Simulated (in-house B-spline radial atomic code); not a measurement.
# Po⁵⁰⁺: excited configurations in jj coupling

Aim: the energies of several excited configurations of Po⁵⁰⁺ above a reference configuration, each from its own self-consistent run.

Method: Dirac-Hartree-Fock, average of configuration, Fermi nucleus, basis-set limit. Code: in-house B-spline radial atomic code version 1.

## (1) Starting point

| Property | Result |
| --- | --- |
| element | polonium (Z = 84) |
| charge | +50 |
| electrons | 34 |
| configuration | 1s2 2s2 2p6 3s2 3p6 3d10 4s2 4p-2 4p+2 |
| Hamiltonian | Dirac-Coulomb |
| nucleus | Fermi, rms radius 5.563 fm |

In configurations, a minus sign after the shell means j = l − 1/2 and a plus sign j = l + 1/2; the count of electrons follows.

Input settings:

```ini
Z = 84
electrons = 34.0
configuration = 1s2 2s2 2p6 3s2 3p6 3d10 4s2 4p-2 4p+2
hamiltonian = dirac
method = hf
spin_polarised = False
nucleus = fermi
rms_radius = 5.5628
mass_number = 209
atomic_mass = 208.982430361
speed_of_light = 137.035999084
```

The reference is known from an earlier run: -20401.536489 hartree in all. Up to eight levels, counted from the top:

| orbital | occupation | energy (eV) | <r> (bohr) |
| --- | --- | --- | --- |
| 3s1/2 | 2 | -6746.35 | 0.1652 |
| 3p1/2 | 2 | -6446.14 | 0.1559 |
| 3p3/2 | 4 | -5861.22 | 0.1714 |
| 3d3/2 | 4 | -5386.87 | 0.1485 |
| 3d5/2 | 6 | -5263.23 | 0.1532 |
| 4s1/2 | 2 | -3198.49 | 0.3319 |
| 4p1/2 | 2 | -3063.82 | 0.3276 |
| 4p3/2 | 2 | -2874.79 | 0.3495 |

## (2) 1s2 2s2 2p6 3s2 3p6 3d10 4s1 4p+4 7s1

The settings differ from step 1 so:

```diff
@@ -2,3 +2,3 @@
 electrons = 34.0
-configuration = 1s2 2s2 2p6 3s2 3p6 3d10 4s2 4p-2 4p+2
+configuration = 1s2 2s2 2p6 3s2 3p6 3d10 4s1 4p+4 7s1
 hamiltonian = dirac
```

Results of the run (chosen fields of its result record, rounded):

```text
{
  "status": "converged",
  "iterations": 11,
  "energy [hartree]": {"total": -20302.0373738, "kinetic": 24079.8898783, "nuclear": -47878.5649253, "coulomb": 3786.50480925, "exact_exchange": -289.867136112},
  "breit [hartree]": {"gaunt": 28.80892, "retardation": -2.983707, "frequency_dependence": -0.6520569},
  "qed [hartree]": {"self_energy": 23.0648, "uehling": -5.049752, "wichmann_kroll": 0.2400984},
  "total_with_corrections [hartree]": -20258.5755671,
  "orbitals [hartree, bohr; first row names the columns]": [
    ["name", "occ", "eps", "<r>"],
    ["1s1/2", 2.0, -3546.2002, 0.015538],
    ["2s1/2", 2.0, -727.40341, 0.064544],
    ["2p1/2", 2.0, -702.18505, 0.052905],
    ["2p3/2", 4.0, -611.68858, 0.061968],
    ["3s1/2", 2.0, -250.27562, 0.16518],
    ["3p1/2", 2.0, -239.09919, 0.15593],
    ["3p3/2", 4.0, -217.89634, 0.17087],
    ["3d3/2", 4.0, -200.39226, 0.14825],
    ["3d5/2", 6.0, -195.92367, 0.15289],
    ["4s1/2", 1.0, -118.99391, 0.33118],
    ["4p3/2", 4.0, -107.01809, 0.34814],
    ["7s1/2", 1.0, -32.555732, 1.1897]
  ],
  "sum_r [bohr^k]": {"-1": 570.0537, "1": 6.263377, "2": 2.807962},
  "energy_minus_base [hartree]": 99.4991151,
  "energy_minus_base_with_corrections [hartree]": 99.1890995
}
```

Run time: 0.54 s. Hardware: 1 thread, shared host.

energy_minus_base is the energy less that of the reference run.

## (3) Configuration 1s2 2s2 2p6 3s2 3p6 3d10 4s2 4p-2 4p+1 8p+1

The settings differ from step 2 so:

```diff
@@ -2,3 +2,3 @@
 electrons = 34.0
-configuration = 1s2 2s2 2p6 3s2 3p6 3d10 4s1 4p+4 7s1
+configuration = 1s2 2s2 2p6 3s2 3p6 3d10 4s2 4p-2 4p+1 8p+1
 hamiltonian = dirac
```

Result record:

```text
{
  "status": "converged",
  "iterations": 11,
  "energy [hartree]": {"total": -20318.7532534, "kinetic": 24150.2296141, "nuclear": -47970.7684996, "coulomb": 3792.60172387, "exact_exchange": -290.816091733},
  "breit [hartree]": {"gaunt": 28.92716, "retardation": -2.973573, "frequency_dependence": -0.6168622},
  "qed [hartree]": {"self_energy": 23.1411, "uehling": -5.076649, "wichmann_kroll": 0.241371},
  "total_with_corrections [hartree]": -20275.0772924,
  "orbitals [hartree, bohr; first row names the columns]": [
    ["name", "occ", "eps", "<r>"],
    ["1s1/2", 2.0, -3545.6754, 0.015538],
    ["2s1/2", 2.0, -727.20886, 0.064542],
    ["2p1/2", 2.0, -702.13511, 0.052889],
    ["2p3/2", 4.0, -611.34959, 0.061988],
    ["3s1/2", 2.0, -250.17367, 0.16511],
    ["3p1/2", 2.0, -239.19068, 0.15572],
    ["3p3/2", 4.0, -217.59753, 0.17123],
    ["3d3/2", 4.0, -200.28439, 0.14832],
    ["3d5/2", 6.0, -195.71304, 0.15297],
    ["4s1/2", 2.0, -119.09022, 0.33075],
    ["4p1/2", 2.0, -114.31359, 0.32625],
    ["4p3/2", 1.0, -107.18159, 0.34894],
    ["8p3/2", 1.0, -23.006615, 1.656]
  ],
  "sum_r [bohr^k]": {"-1": 571.1518, "1": 6.670519, "2": 4.246515},
  "energy_minus_base [hartree]": 82.7832355,
  "energy_minus_base_with_corrections [hartree]": 82.6873742
}
```

Run time: 1.1 s. Hardware: 1 thread, shared host.

## (4) Run with 1s2 2s2 2p6 3s2 3p6 3d-3 3d+6 4s2 4p-1 4p+3 8p+1

The settings differ from step 3 so:

```diff
@@ -2,3 +2,3 @@
 electrons = 34.0
-configuration = 1s2 2s2 2p6 3s2 3p6 3d10 4s2 4p-2 4p+1 8p+1
+configuration = 1s2 2s2 2p6 3s2 3p6 3d-3 3d+6 4s2 4p-1 4p+3 8p+1
 hamiltonian = dirac
```

Result record:

```text
{
  "status": "converged",
  "iterations": 8,
  "energy [hartree]": {"total": -20219.663933, "kinetic": 24031.4336705, "nuclear": -47673.5266449, "coulomb": 3704.61859265, "exact_exchange": -282.189551277},
  "breit [hartree]": {"gaunt": 28.70795, "retardation": -2.967858, "frequency_dependence": -0.6411701},
  "qed [hartree]": {"self_energy": 23.17644, "uehling": -5.075902, "wichmann_kroll": 0.2413216},
  "total_with_corrections [hartree]": -20176.1895965,
  "orbitals [hartree, bohr; first row names the columns]": [
    ["name", "occ", "eps", "<r>"],
    ["1s1/2", 2.0, -3549.2624, 0.015539],
    ["2s1/2", 2.0, -730.71182, 0.064513],
    ["2p1/2", 2.0, -705.41987, 0.052862],
    ["2p3/2", 4.0, -614.98476, 0.061946],
    ["3s1/2", 2.0, -252.35249, 0.16453],
    ["3p1/2", 2.0, -241.04874, 0.15538],
    ["3p3/2", 4.0, -219.8386, 0.17043],
    ["3d3/2", 3.0, -202.74677, 0.14748],
    ["3d5/2", 6.0, -198.24471, 0.15207],
    ["4s1/2", 2.0, -120.10787, 0.32915],
    ["4p1/2", 1.0, -115.32882, 0.32418],
    ["4p3/2", 3.0, -108.06515, 0.34598],
    ["8p3/2", 1.0, -22.902178, 1.653]
  ],
  "sum_r [bohr^k]": {"-1": 567.6132, "1": 6.863383, "2": 4.345678},
  "energy_minus_base [hartree]": 181.872556,
  "energy_minus_base_with_corrections [hartree]": 181.57507
}
```

It took 0.97 s on 1 thread, shared host.

Radial density 4πr²n(r) and radial functions P(r) = rR(r):

| r (bohr) | 4πr²n | 3d5/2 | 4p3/2 | 8p3/2 |
| --- | --- | --- | --- | --- |
| 0.00165 | 28.43 | 0.0002 | 0.0133 | 0.0042 |
| 0.00253 | 48.24 | 0.0006 | 0.0289 | 0.0091 |
| 0.00389 | 75.79 | 0.0020 | 0.0617 | 0.0194 |
| 0.00598 | 105.6 | 0.0067 | 0.1278 | 0.0402 |
| 0.00918 | 123.8 | 0.0216 | 0.2511 | 0.0789 |
| 0.0141 | 119.0 | 0.0668 | 0.4559 | 0.1427 |
| 0.0217 | 110.1 | 0.1938 | 0.7263 | 0.2256 |
| 0.0333 | 135.9 | 0.5045 | 0.9084 | 0.2758 |
| 0.0512 | 153.9 | 1.1338 | 0.6468 | 0.1775 |
| 0.0787 | 115.0 | 2.0382 | -0.3304 | -0.1411 |
| 0.121 | 130.6 | 2.6461 | -1.2596 | -0.3616 |
| 0.186 | 90.77 | 2.1336 | -0.3537 | 0.0996 |
| 0.286 | 34.81 | 0.8496 | 1.7390 | 0.3909 |
| 0.439 | 14.30 | 0.1184 | 1.5900 | -0.5248 |
| 0.675 | 0.6447 | 0.0033 | 0.2988 | 0.4888 |
| 1.04 | 0.3095 | 0.0000 | 0.0074 | -0.5561 |
| 1.59 | 0.4561 | 0.0000 | 0.0001 | 0.6753 |
| 2.45 | 0.1804 | 0.0000 | 0.0000 | 0.4247 |
| 3.76 | 1.065e-05 | 0.0000 | 0.0000 | 0.0033 |
| 5.79 | 1.873e-08 | 0.0000 | 0.0000 | 0.0001 |

Clear maxima of the radial density (full grid of the record): 0.011, 0.051, 0.12, 1.0, 2.0 bohr.

## (5) Run with 1s2 2s2 2p6 3s2 3p6 3d-3 3d+6 4s2 4p+4 7s1

The settings differ from step 4 so:

```diff
@@ -2,3 +2,3 @@
 electrons = 34.0
-configuration = 1s2 2s2 2p6 3s2 3p6 3d-3 3d+6 4s2 4p-1 4p+3 8p+1
+configuration = 1s2 2s2 2p6 3s2 3p6 3d-3 3d+6 4s2 4p+4 7s1
 hamiltonian = dirac
```

Result record:

```text
{
  "status": "converged",
  "iterations": 8,
  "energy [hartree]": {"total": -20221.7870885, "kinetic": 24018.1180541, "nuclear": -47665.9588092, "coulomb": 3710.7101929, "exact_exchange": -284.656526302},
  "breit [hartree]": {"gaunt": 28.65163, "retardation": -2.968485, "frequency_dependence": -0.6526268},
  "qed [hartree]": {"self_energy": 23.19345, "uehling": -5.0761, "wichmann_kroll": 0.2413013},
  "total_with_corrections [hartree]": -20178.3642582,
  "orbitals [hartree, bohr; first row names the columns]": [
    ["name", "occ", "eps", "<r>"],
    ["1s1/2", 2.0, -3549.3131, 0.015538],
    ["2s1/2", 2.0, -730.64175, 0.064509],
    ["2p1/2", 2.0, -705.25716, 0.052869],
    ["2p3/2", 4.0, -614.94517, 0.061937],
    ["3s1/2", 2.0, -252.25357, 0.16448],
    ["3p1/2", 2.0, -240.81976, 0.15541],
    ["3p3/2", 4.0, -219.77906, 0.17019],
    ["3d3/2", 3.0, -202.60816, 0.14746],
    ["3d5/2", 6.0, -198.15047, 0.15204],
    ["4s1/2", 2.0, -119.94198, 0.32915],
    ["4p3/2", 4.0, -107.84885, 0.34615],
    ["7s1/2", 1.0, -32.259156, 1.1878]
  ],
  "sum_r [bohr^k]": {"-1": 567.5231, "1": 6.419478, "2": 2.885152},
  "energy_minus_base [hartree]": 179.7494,
  "energy_minus_base_with_corrections [hartree]": 179.400408
}
```

Wall time 0.42 s (1 thread, shared host).

## (6) Run with 1s2 2s2 2p6 3s2 3p6 3d-4 3d+5 4s2 4p+4 4f-1

The settings differ from step 5 so:

```diff
@@ -2,3 +2,3 @@
 electrons = 34.0
-configuration = 1s2 2s2 2p6 3s2 3p6 3d-3 3d+6 4s2 4p+4 7s1
+configuration = 1s2 2s2 2p6 3s2 3p6 3d-4 3d+5 4s2 4p+4 4f-1
 hamiltonian = dirac
```

Result record:

```text
{
  "status": "converged",
  "iterations": 8,
  "energy [hartree]": {"total": -20283.6144183, "kinetic": 24085.247143, "nuclear": -47870.7309617, "coulomb": 3787.82637745, "exact_exchange": -285.95697706},
  "breit [hartree]": {"gaunt": 28.74247, "retardation": -2.97318, "frequency_dependence": -0.6489872},
  "qed [hartree]": {"self_energy": 23.16007, "uehling": -5.07177, "wichmann_kroll": 0.2411034},
  "total_with_corrections [hartree]": -20240.1311001,
  "orbitals [hartree, bohr; first row names the columns]": [
    ["name", "occ", "eps", "<r>"],
    ["1s1/2", 2.0, -3546.7756, 0.015538],
    ["2s1/2", 2.0, -728.06323, 0.064512],
    ["2p1/2", 2.0, -702.91265, 0.052893],
    ["2p3/2", 4.0, -612.22923, 0.061925],
    ["3s1/2", 2.0, -249.88075, 0.16464],
    ["3p1/2", 2.0, -238.86358, 0.15552],
    ["3p3/2", 4.0, -217.25845, 0.17045],
    ["3d3/2", 4.0, -200.35407, 0.14773],
    ["3d5/2", 5.0, -195.68681, 0.15227],
    ["4s1/2", 2.0, -118.23877, 0.33064],
    ["4p3/2", 4.0, -106.19842, 0.34803],
    ["4f5/2", 1.0, -89.681038, 0.30568]
  ],
  "sum_r [bohr^k]": {"-1": 569.9608, "1": 5.547031, "2": 1.425422},
  "energy_minus_base [hartree]": 117.922071,
  "energy_minus_base_with_corrections [hartree]": 117.633566
}
```

Wall time 0.43 s (1 thread, shared host).

## (7) 1s2 2s2 2p6 3s2 3p6 3d10 4s2 4p+4

The settings differ from step 6 so:

```diff
@@ -2,3 +2,3 @@
 electrons = 34.0
-configuration = 1s2 2s2 2p6 3s2 3p6 3d-4 3d+5 4s2 4p+4 4f-1
+configuration = 1s2 2s2 2p6 3s2 3p6 3d10 4s2 4p+4
 hamiltonian = dirac
```

Result record:

```text
{
  "status": "converged",
  "iterations": 8,
  "energy [hartree]": {"total": -20387.52972, "kinetic": 24185.6271304, "nuclear": -48139.5740579, "coulomb": 3861.20101509, "exact_exchange": -294.783807644},
  "breit [hartree]": {"gaunt": 28.9167, "retardation": -2.996703, "frequency_dependence": -0.6500899},
  "qed [hartree]": {"self_energy": 23.15621, "uehling": -5.069504, "wichmann_kroll": 0.2409965},
  "total_with_corrections [hartree]": -20343.8984537,
  "orbitals [hartree, bohr; first row names the columns]": [
    ["name", "occ", "eps", "<r>"],
    ["1s1/2", 2.0, -3543.5078, 0.015538],
    ["2s1/2", 2.0, -725.02302, 0.064547],
    ["2p1/2", 2.0, -699.70978, 0.052915],
    ["2p3/2", 4.0, -609.25293, 0.061981],
    ["3s1/2", 2.0, -248.25611, 0.16514],
    ["3p1/2", 2.0, -236.97975, 0.15607],
    ["3p3/2", 4.0, -215.82075, 0.17107],
    ["3d3/2", 4.0, -198.23518, 0.14844],
    ["3d5/2", 6.0, -193.77998, 0.1531],
    ["4s1/2", 2.0, -117.6951, 0.33191],
    ["4p3/2", 4.0, -105.71351, 0.34948]
  ],
  "sum_r [bohr^k]": {"-1": 573.1613, "1": 5.414733, "2": 1.358208},
  "energy_minus_base [hartree]": 14.0067689,
  "energy_minus_base_with_corrections [hartree]": 13.8662129
}
```

Wall time 0.33 s (1 thread, shared host).

## (8) Energies above the reference

| net move | configuration | energy above the reference (eV) | with Breit, QED, recoil (eV) | largest <r> (bohr) |
| --- | --- | --- | --- | --- |
| 2×4p1/2 → 2×4p3/2 | 1s2 2s2 2p6 3s2 3p6 3d10 4s2 4p+4 | 381.14 | 377.32 | 0.349 |
| 4p3/2 → 8p3/2 | 1s2 2s2 2p6 3s2 3p6 3d10 4s2 4p-2 4p+1 8p+1 | 2252.65 | 2250.04 | 1.66 |
| 2×4p1/2, 4s → 2×4p3/2, 7s | 1s2 2s2 2p6 3s2 3p6 3d10 4s1 4p+4 7s1 | 2707.51 | 2699.07 | 1.19 |
| 3d5/2, 2×4p1/2 → 4f5/2, 2×4p3/2 | 1s2 2s2 2p6 3s2 3p6 3d-4 3d+5 4s2 4p+4 4f-1 | 3208.82 | 3200.97 | 0.348 |
| 3d3/2, 2×4p1/2 → 2×4p3/2, 7s | 1s2 2s2 2p6 3s2 3p6 3d-3 3d+6 4s2 4p+4 7s1 | 4891.23 | 4881.73 | 1.19 |
| 3d3/2, 4p1/2 → 4p3/2, 8p3/2 | 1s2 2s2 2p6 3s2 3p6 3d-3 3d+6 4s2 4p-1 4p+3 8p+1 | 4949.00 | 4940.91 | 1.65 |

The energies run from 381.14 eV (2×4p1/2 → 2×4p3/2) to 4949.00 eV (3d3/2, 4p1/2 → 4p3/2, 8p3/2). 3 of them lie more than 2 % above the ionisation threshold that Koopmans' theorem gives (2874.79 eV), where such states can decay by emitting an electron. Two partly filled shells share a symmetry and can mix in the average, which may lower the energy, for: 4p3/2 → 8p3/2; 2×4p1/2, 4s → 2×4p3/2, 7s; 3d3/2, 4p1/2 → 4p3/2, 8p3/2. These are averages over configurations, without correlation, not spectroscopic levels.
